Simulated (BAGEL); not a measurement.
# A workflow on InNH3Cl (SMILES [NH2][InH][Cl])

We compute the energy (HF/x2c-SVPall), then the energy (NEVPT2(2,2)/x2c-SVPall) of InNH3Cl. 

The calculation is run with BAGEL 1.2.2.

1 further run of the same task is left out (set aside as unsound or not needed).

**1. The molecule**

InNH3Cl: 6 atoms, total charge 0, spin state singlet. SMILES: `[NH2][InH][Cl]`. The N1–H5 distance was set to 1.361 Å, away from the relaxed value.

Bond lengths: N1–In2 1.995 Å, In2–Cl3 2.339 Å, N1–H4 1.007 Å, In2–H6 1.693 Å. Angles: N1–In2–Cl3 109.2°, N1–In2–H6 131.5°, Cl3–In2–H6 119.1°, In2–N1–H4 121.6°. A long bond or contact: N1–H5 1.361 Å.

**2. The energy at HF/x2c-SVPall (DKH2, density fitting with AutoAux) (run 1)**

The input, calc.json:

```json
{ "bagel" : [

{
  "title" : "molecule",
  "basis" : "x2c-svpall.json",
  "df_basis" : "x2c-svpall-autoaux.json",
  "angstrom" : true,
  "dkh" : true,
  "geometry" : [
    { "atom" : "N", "xyz" : [   -0.832720,    0.486494,   -0.496155 ] },
    { "atom" : "In", "xyz" : [    0.980180,    0.446994,    0.335845 ] },
    { "atom" : "Cl", "xyz" : [    1.178880,   -1.472606,    1.657145 ] },
    { "atom" : "H", "xyz" : [   -1.031320,    1.059794,   -1.300255 ] },
    { "atom" : "H", "xyz" : [   -1.558200,   -0.664500,   -0.526800 ] },
    { "atom" : "H", "xyz" : [    2.245580,    1.571794,    0.323745 ] }
  ]
},
{
  "title" : "hf"
},
{
  "title" : "print",
  "file" : "orbitals.molden",
  "orbitals" : true
}

]}
```

The basis set x2c-SVPall is read from a file made from the Basis Set Exchange's data (not shown).

Command:

```bash
$ BAGEL_NUM_THREADS=1 BAGEL calc.json > calc.out
```

Output:

```text
* using 1 threads per process

  ===============================================================
  ===============================================================

  *** Geometry ***

  { "atom" : "N", "xyz" : [     -1.573613,      0.919340,     -0.937597 ] },
  { "atom" : "In", "xyz" : [      1.852272,      0.844696,      0.634655 ] },
  { "atom" : "Cl", "xyz" : [      2.227760,     -2.782822,      3.131550 ] },
  { "atom" : "H", "xyz" : [     -1.948912,      2.002720,     -2.457126 ] },
  { "atom" : "H", "xyz" : [     -2.944571,     -1.255723,     -0.995508 ] },
  { "atom" : "H", "xyz" : [      4.243531,      2.970260,      0.611789 ] },

  Number of auxiliary basis functions:      698

  Since a DF basis is specified, we compute 2- and 3-index integrals:
    o Being stored without compression. Storage requirement is 0.038 GB

  Number of basis functions:       83
  Number of electrons      :       76

    * METHOD: MOLECULE                             0.48

  *** RHF ***

  === Nuclear Repulsion ===
   346.3467960257

      * DIIS with orbital gradients will be used.

  === RHF iteration (x2c-svpall.json) ===
      0      -6392.90221573          0.01744872           0.18
      1      -6392.99041584          0.01361616           0.18
      2      -6393.07520133          0.00107285           0.18
      3      -6393.07635237          0.00032326           0.18
      4      -6393.07648008          0.00008445           0.18
      5      -6393.07649109          0.00002994           0.17
      6      -6393.07649277          0.00000917           0.17
      7      -6393.07649293          0.00000258           0.17
      8      -6393.07649294          0.00000129           0.17
      9      -6393.07649294          0.00000060           0.18
     10      -6393.07649294          0.00000019           0.17
     11      -6393.07649294          0.00000007           0.17
     12      -6393.07649294          0.00000003           0.17
     13      -6393.07649294          0.00000001           0.18
     14      -6393.07649294          0.00000000           0.18
    * SCF iteration converged.

    * Permanent dipole moment:
           (    0.078531,    -0.778659,     0.994152) a.u.

    * METHOD: HF                                   3.15

    * METHOD: PRINT                                0.02

  ===============================================================
```

Run time: 3.9 s. Hardware: 1 thread of Arm Neoverse V1, shared host; peak memory 0.18 GiB.

**3. A single-point energy at NEVPT2(2,2)/x2c-SVPall (DKH2, density fitting with AutoAux) (run 2)**

The input, nevpt2.json:

```json
{ "bagel" : [

{
  "title" : "molecule",
  "basis" : "x2c-svpall.json",
  "df_basis" : "x2c-svpall-autoaux.json",
  "angstrom" : "true",
  "dkh" : "true",
  "geometry" : [
    { "atom" : "N", "xyz" : [   -0.832720,    0.486494,   -0.496155 ] },
    { "atom" : "In", "xyz" : [    0.980180,    0.446994,    0.335845 ] },
    { "atom" : "Cl", "xyz" : [    1.178880,   -1.472606,    1.657145 ] },
    { "atom" : "H", "xyz" : [   -1.031320,    1.059794,   -1.300255 ] },
    { "atom" : "H", "xyz" : [   -1.558200,   -0.664500,   -0.526800 ] },
    { "atom" : "H", "xyz" : [    2.245580,    1.571794,    0.323745 ] }
  ]
},
{ "title" : "hf" },
{
  "title" : "nevpt2",
  "nstate" : 1,
  "nact" : 2,
  "nclosed" : 37,
  "nspin" : 0,
  "active" : [33, 42],
  "maxiter" : 200,
  "natocc" : "true",
  "ncore" : 24
},
{ "title" : "print", "file" : "orbitals.molden", "orbitals" : "true" }

]}
```

The basis set x2c-SVPall is read from a file made from the Basis Set Exchange's data (not shown).

Command:

```bash
$ BAGEL_NUM_THREADS=1 BAGEL nevpt2.json > nevpt2.out
```

Output:

```text
* using 1 threads per process

  ===============================================================
  ===============================================================

  *** Geometry ***

  { "atom" : "N", "xyz" : [     -1.573613,      0.919340,     -0.937597 ] },
  { "atom" : "In", "xyz" : [      1.852272,      0.844696,      0.634655 ] },
  { "atom" : "Cl", "xyz" : [      2.227760,     -2.782822,      3.131550 ] },
  { "atom" : "H", "xyz" : [     -1.948912,      2.002720,     -2.457126 ] },
  { "atom" : "H", "xyz" : [     -2.944571,     -1.255723,     -0.995508 ] },
  { "atom" : "H", "xyz" : [      4.243531,      2.970260,      0.611789 ] },

  Number of auxiliary basis functions:      698

  Since a DF basis is specified, we compute 2- and 3-index integrals:
    o Being stored without compression. Storage requirement is 0.038 GB

  Number of basis functions:       83
  Number of electrons      :       76

    * METHOD: MOLECULE                             0.48

  *** RHF ***

  === Nuclear Repulsion ===
   346.3467960257

      * DIIS with orbital gradients will be used.

  === RHF iteration (x2c-svpall.json) ===
      0      -6392.90221573          0.01744872           0.19
      1      -6392.99041584          0.01361616           0.18
      2      -6393.07520133          0.00107285           0.17
      3      -6393.07635237          0.00032326           0.17
      4      -6393.07648008          0.00008445           0.17
      5      -6393.07649109          0.00002994           0.17
      6      -6393.07649277          0.00000917           0.17
      7      -6393.07649293          0.00000258           0.17
      8      -6393.07649294          0.00000129           0.17
      9      -6393.07649294          0.00000060           0.17
     10      -6393.07649294          0.00000019           0.17
     11      -6393.07649294          0.00000007           0.18
     12      -6393.07649294          0.00000003           0.18
     13      -6393.07649294          0.00000001           0.18
     14      -6393.07649294          0.00000000           0.18
    * SCF iteration converged.

    * Permanent dipole moment:
           (    0.078531,    -0.778659,     0.994152) a.u.

    * METHOD: HF                                   3.13

    * freezing 24 orbitals
  ---------------------------
      CASSCF calculation
  ---------------------------

    ==== Active orbitals : =====
         Orbital 33
         Orbital 42
    ============================

    * nstate   :      1
    * nclosed  :     37
    * nact     :      2
    * nvirt    :     44
  === CASSCF iteration (x2c-svpall.json) ===

    * Using the second-order algorithm

      0  0     -6393.07716809     1.28e-04      0.05

      1  0     -6393.09713148     1.65e-03      0.76

      2  0     -6393.10642238     3.88e-04      0.82

      3  0     -6393.10696080     1.12e-04      0.90

      4  0     -6393.10697364     3.60e-05      0.91

      5  0     -6393.10697419     1.19e-05      0.93

      6  0     -6393.10697423     3.91e-06      0.90

      7  0     -6393.10697423     1.26e-06      0.92

      8  0     -6393.10697423     4.05e-07      0.85

      9  0     -6393.10697423     1.29e-07      0.83

     10  0     -6393.10697423     4.12e-08      0.76

     11  0     -6393.10697423     1.31e-08      0.75

     12  0     -6393.10697423     4.17e-09      0.67

    * Second-order optimization converged. *

     guess   0:   closed 1.                   open ..

  === FCI iteration ===

      0  0     -6393.07558941     9.15e-02      0.00
      1  0     -6393.10689722     3.69e-03      0.00
      2  0 *   -6393.10697423     1.25e-16      0.00

     * ci vector, state   0, <S^2> = 0.0000
       2.     0.9856033614
       .2    -0.1690739895

  === DF-NEVPT2 calculation ===

    * 3-index integral transformation done
    * assembly done

      NEVPT2 correlation energy:   -0.3924696062      0.12

          (+0)     -0.3026531884
          (+0)'    -0.0472240789
          (+1)     -0.0060961894
          (+1)'    -0.0000103284
          (+2)     -0.0004377994
          (-1)     -0.0301273514
          (-1)'    -0.0001072956
          (-2)     -0.0058133747

      NEVPT2 total energy:       -6393.4994438372

    * METHOD: NEVPT2                              11.00

    * METHOD: PRINT                                0.02

  ===============================================================
```

It took 15 s on 1 thread of Arm Neoverse V1, shared host; peak memory 0.2 GiB.

**4. What came out**

| quantity | value |
| --- | --- |
| run 1, HF/x2c-SVPall: total energy | -6393.07649 Eh |
| run 1, HF/x2c-SVPall: dipole moment | 3.22 D |
| run 1, HF/x2c-SVPall: HOMO energy | -10.67 eV |
| run 1, HF/x2c-SVPall: LUMO energy | 1.64 eV |
| run 1, HF/x2c-SVPall: HOMO–LUMO gap | 12.31 eV |
| run 2, NEVPT2(2,2)/x2c-SVPall: total energy | -6393.49944 Eh |
